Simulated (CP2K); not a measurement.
# C2H6Cl2Si (dichlorodimethylsilane): GFN2-xTB

Aim: the energy change on altering one bond length of C2H6Cl2Si (dichlorodimethylsilane) at GFN2-xTB, from 2 runs. 

The calculation is run with CP2K 2026.2.

3 further runs of the same task are left out: 1 that didn't finish, 2 set aside as unsound or not needed.

## Step 1: The system as given

C2H6Cl2Si: 11 atoms, total charge 0, spin state singlet. SMILES: `C[Si](C)(Cl)Cl`. Geometry: relaxed at PBE0-D4/def2-TZVP.

Bond lengths: C1–Si2 1.851 Å, Si2–C3 1.851 Å, Si2–Cl4 2.058 Å, Si2–Cl5 2.058 Å, C1–H6 1.093 Å, C1–H7 1.091 Å, C1–H8 1.093 Å, C3–H9 1.093 Å, C3–H10 1.091 Å, C3–H11 1.093 Å. Some angles: C1–Si2–C3 114.5°, C1–Si2–Cl4 108.6°, C1–Si2–Cl5 108.6°, C3–Si2–Cl4 108.6°, C3–Si2–Cl5 108.6°, Cl4–Si2–Cl5 107.7°, Si2–C1–H6 110.3°, Si2–C1–H7 110.5°, Si2–C1–H8 110.3°, Si2–C3–H9 110.3°.

## Step 2: A single-point energy at GFN2-xTB

Contents of mol.inp:

```
&GLOBAL
 PROJECT mol
 RUN_TYPE ENERGY
 PRINT_LEVEL MEDIUM
&END GLOBAL
&FORCE_EVAL
 METHOD QUICKSTEP
 &DFT
  # Quickstep
  &QS
   METHOD XTB
   EPS_DEFAULT 1.0E-10
   &XTB
    GFN_TYPE TBLITE
    &TBLITE
     METHOD GFN2
    &END TBLITE
    CHECK_ATOMIC_CHARGES F
   &END XTB
  &END QS
  &POISSON
   PERIODIC NONE
   POISSON_SOLVER ANALYTIC
  &END POISSON
  # self-consistent field
  &SCF
   SCF_GUESS ATOMIC
   EPS_SCF 1.0E-06
   MAX_SCF 150
   ADDED_MOS 4
   &DIAGONALIZATION
    ALGORITHM STANDARD
   &END DIAGONALIZATION
   &MIXING
    METHOD DIRECT_P_MIXING
    ALPHA 0.4
   &END MIXING
  &END SCF
  # extra output
  &PRINT
   &MOMENTS
    PERIODIC F
    REFERENCE COM
    MAX_MOMENT 1
   &END MOMENTS
   &MO ON
    ENERGIES T
    OCCUPATION_NUMBERS T
    NDIGITS 6
    &EACH
     QS_SCF 0
    &END EACH
    ADD_LAST NUMERIC
   &END MO
   &HIRSHFELD OFF
   &END HIRSHFELD
  &END PRINT
 &END DFT
 # atoms, cell and kinds
 &SUBSYS
  # box in angstrom
  &CELL
   ABC 16.5 16.1 16
   PERIODIC NONE
  &END CELL
  &COORD
   C      6.753700     8.039435     8.978155
   Si     8.277920     8.179885     7.938135
   C      9.642410     7.025485     8.417865
   Cl     7.770650     7.818665     5.976485
   Cl     8.978880    10.111325     8.056855
   H      6.987600     8.255185    10.023515
   H      5.993520     8.745955     8.640375
   H      6.342160     7.029335     8.912035
   H      9.952880     7.214025     9.448445
   H     10.506480     7.162195     7.765295
   H      9.307080     5.988675     8.336625
  &END COORD
 &END SUBSYS
&END FORCE_EVAL
```

On the command line:

```console
$ OMP_NUM_THREADS=1 cp2k.psmp mol.inp > mol.out
```

Log (excerpt; [...] marks lines left out):

```text
CP2K| version string:                                       CP2K version 2026.2
[...]
 GLOBAL| Method name                                                        CP2K
[...]
 GLOBAL| Run type                                                         ENERGY
[...]
                             - Atoms:                                         11
[...]
                             - Spherical basis functions:                     41
[...]
 Number of electrons:                                                         32
[...]
  *** SCF run converged in    21 steps ***
[...]
  Fermi energy:                                                -0.20850140572432
[...]
 TB_DIPOLE| Moment [Debye]         -0.22688675      -1.83931695       2.15871758
 TB_DIPOLE| Derivative [a.u.]       0.00000000       0.00000000       0.00000000
[...]
 ENERGY| Total FORCE_EVAL ( QS ) energy [hartree]            -18.246408006154464
[...]
```

Wall time 0.31 s (1 thread of Arm Neoverse V1, shared host).

## Step 3: The distorted shape, same level

Contents of gas.inp:

```
&global
 project gas
 run_type ENERGY
 print_level MEDIUM
&end global

&force_eval
 method QS
 &dft
  ! Quickstep
  &qs
   method XTB
   eps_default 1.0E-10
   &xtb
    gfn_type TBLITE
    &tblite
     method GFN2
    &end tblite
    check_atomic_charges F
   &end xtb
  &end qs
  &poisson
   periodic NONE
   poisson_solver ANALYTIC
  &end poisson
  ! SCF settings
  &scf
   scf_guess ATOMIC
   eps_scf 1.0E-06
   max_scf 150
   added_mos 4
   &diagonalization
    algorithm STANDARD
   &end diagonalization
   &mixing
    method DIRECT_P_MIXING
    alpha 0.4
   &end mixing
  &end scf
  ! extra output
  &print
   &moments
    periodic F
    reference COM
    max_moment 1
   &end moments
   &mo ON
    energies T
    occupation_numbers T
    ndigits 6
    &each
     qs_scf 0
    &end each
    add_last NUMERIC
   &end mo
   &hirshfeld OFF
   &end hirshfeld
  &end print
 &end dft
 ! structure
 &subsys
  &cell
   abc 16.5 17.1 16
   periodic NONE
  &end cell
  &coord
   C      6.753700     8.056573     8.978155
   Si     8.277920     8.197023     7.938135
   C      9.642410     7.042623     8.417865
   Cl     7.770650     7.835803     5.976485
   Cl     9.329362    11.094187     8.116215
   H      6.987600     8.272323    10.023515
   H      5.993520     8.763093     8.640375
   H      6.342160     7.046473     8.912035
   H      9.952880     7.231163     9.448445
   H     10.506480     7.179333     7.765295
   H      9.307080     6.005813     8.336625
  &end coord
 &end subsys
&end force_eval
```

On the command line:

```console
$ OMP_NUM_THREADS=1 cp2k.psmp -i gas.inp > gas.out 2>&1
```

Log (excerpt; [...] marks lines left out):

```text
CP2K| version string:                                       CP2K version 2026.2
[...]
 GLOBAL| Method name                                                        CP2K
[...]
 GLOBAL| Run type                                                         ENERGY
[...]
                             - Atoms:                                         11
[...]
                             - Spherical basis functions:                     41
[...]
 Number of electrons:                                                         32
[...]
  *** SCF run converged in    32 steps ***
[...]
  Fermi energy:                                                -0.33815615678917
[...]
 TB_DIPOLE| Moment [Debye]         -2.29750328      -7.53391409       1.78842268
 TB_DIPOLE| Derivative [a.u.]       0.00000000       0.00000000       0.00000000
[...]
 ENERGY| Total FORCE_EVAL ( QS ) energy [hartree]            -18.170987280379226
[...]
```

It took 0.34 s on 1 thread of Arm Neoverse V1, shared host.

## Step 4: Outcome

At GFN2-xTB:

| quantity | value |
| --- | --- |
| first shape: total energy | -18.24641 Eh |
| first shape: dipole moment (from atomic charges alone) | 2.85 D |
| first shape: HOMO energy | -11.37 eV |
| first shape: LUMO energy | -4.80 eV |
| first shape: HOMO–LUMO gap | 6.58 eV |
| first shape: dispersion energy | -21.48 kJ/mol |
| distorted shape: total energy | -18.17099 Eh |
| distorted shape: dipole moment (from atomic charges alone) | 8.08 D |
| distorted shape: HOMO energy | -9.95 eV |
| distorted shape: LUMO energy | -8.47 eV |
| distorted shape: HOMO–LUMO gap | 1.48 eV |
| distorted shape: dispersion energy | -20.08 kJ/mol |
| energy change with the Si2–Cl5 bond stretched from 2.058 to 3.087 Å | 2.052 eV |

**Reading.** With the Si2–Cl5 bond stretched from 2.058 to 3.087 Å the energy rises by 2.05 eV (198 kJ/mol). The first shape isn't relaxed at this level, so the change isn't measured from a minimum. A restricted reference can't describe the breaking bond well at this length. The dipole (first shape) comes from point charges on the atoms alone, without atomic dipoles, so it is partial. The dipole (distorted shape) comes from point charges on the atoms alone, without atomic dipoles, so it is partial.
